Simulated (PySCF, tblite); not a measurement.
# C₄H₈OSeSi₂: geometry, infrared bands and NMR shifts

Wanted: the infrared bands and NMR shifts of C₄H₈OSeSi₂ (`C#C[Si@@]1([SeH])CC[SiH2]O1`), by calculation.

Computed with tblite 0.8.0 and PySCF 2.14.0, with density-fitted response routines of our own, on a single molecule in the gas phase. Atoms are numbered from 0 throughout.

## 1. The molecule as given

16 atoms, charge 0, multiplicity 1; geometry from: force field or distance geometry start.

Bonds of the start (Å): C0–C1 1.22, C1–Si2 1.80, Si2–Se3 2.29, Si2–C4 1.86, C4–C5 1.52, C5–Si6 1.86, Si6–O7 1.73, O7–Si2 1.71, C0–H8 1.05, Se3–H9 1.54, C4–H10 1.12, C4–H11 1.11, C5–H12 1.12, C5–H13 1.11, Si6–H14 1.47, Si6–H15 1.46.

## 2. Relaxing the molecule with GFN2-xTB

What the job is given:

```
{"job": {"kind": "relax", "xc": "GFN2-xTB", "basis": "xTB"}, "charge": 0, "multiplicity": 1}
C      3.330300     1.333500     0.777000
C      2.153500     1.029000     0.731900
Si     0.415200     0.550700     0.689200
Se    -0.839800     2.062700     1.858300
C     -0.193400     0.490200    -1.072300
C     -1.251700    -0.594400    -1.119500
Si    -0.731100    -1.844600     0.161100
O      0.197900    -1.011000     1.358500
H      4.348300     1.607100     0.810900
H     -2.120600     1.262200     1.552700
H      0.655400     0.215400    -1.741400
H     -0.613900     1.467800    -1.393500
H     -2.240000    -0.172800    -0.820900
H     -1.308800    -1.057700    -2.126400
H     -1.919200    -2.459300     0.778600
H      0.110500    -2.869800    -0.455600
```

Run with:

```bash
> OMP_NUM_THREADS=1 python probes_run.py task.json out
```

The driver reads the jobs from task.json and runs them one after another.

**Question.** This job is followed by: GFN2-xTB harmonic vibrations, gas phase; GIAO PBE0/pcSseg-1 NMR shielding, non-relativistic, gas phase. What will the session give for the following? strongest single infrared mode (GFN2-xTB); zero-point energy (GFN2-xTB); 13C shifts against TMS (PBE0/pcSseg-1); 1H shifts against TMS (PBE0/pcSseg-1); 29Si shifts against TMS (PBE0/pcSseg-1); 77Se shifts against Me2Se (PBE0/pcSseg-1); 17O shifts against H2O (PBE0/pcSseg-1); surface potential, least and greatest.

The runs gave:

| quantity | value |
| --- | --- |
| strongest single infrared mode (GFN2-xTB) | 922 cm⁻¹, 453 km/mol |
| zero-point energy (GFN2-xTB) | 64.4 kcal/mol |
| 13C shifts against TMS (PBE0/pcSseg-1) | 102.9, 91.8, 16.7, 8.6 ppm |
| 1H shifts against TMS (PBE0/pcSseg-1) | 5.16, 5.03, 2.21, 1.41, 1.35, 1.17, 1.14, 0.86 ppm |
| 29Si shifts against TMS (PBE0/pcSseg-1) | 10.2, -2.8 ppm |
| 77Se shifts against Me2Se (PBE0/pcSseg-1) | -351 ppm |
| 17O shifts against H2O (PBE0/pcSseg-1) | 77.7 ppm |
| surface potential, least and greatest | -1.16 V and 1.61 V |

**Reading.** The optimisation took 173 steps and gained 0.648 eV; among the close pairs (by a distance rule), Se3–H9 changed most, from 1.541 to 1.431 Å. All 42 modes are real, so the xTB geometry is a minimum. The strongest single mode, at 922 cm⁻¹, moves mainly O7. Unscaled tight-binding wavenumbers are off by several per cent, some by more. Its intensities can rank the bands wrongly. At PBE0/pcSseg-1: The widest tensor belongs to Se3: span 601 ppm, with a paramagnetic part of -892 ppm. By nearest atom (PBE0/pcSseg-1), the HOMO sits on Se3 77 %; H9 10 % and the LUMO on Si2 23 %; C0, C1 about 19 % each. Spin-orbit coupling is left out, which matters for shieldings and couplings at and beside the heavy atoms.

Wall-clock with 16 atoms in the input: PBE0/pcSseg-1 NMR shielding in PySCF, 1.7 min, on one thread of Arm Neoverse N1. The hosts were shared with other jobs, which can slow a run.
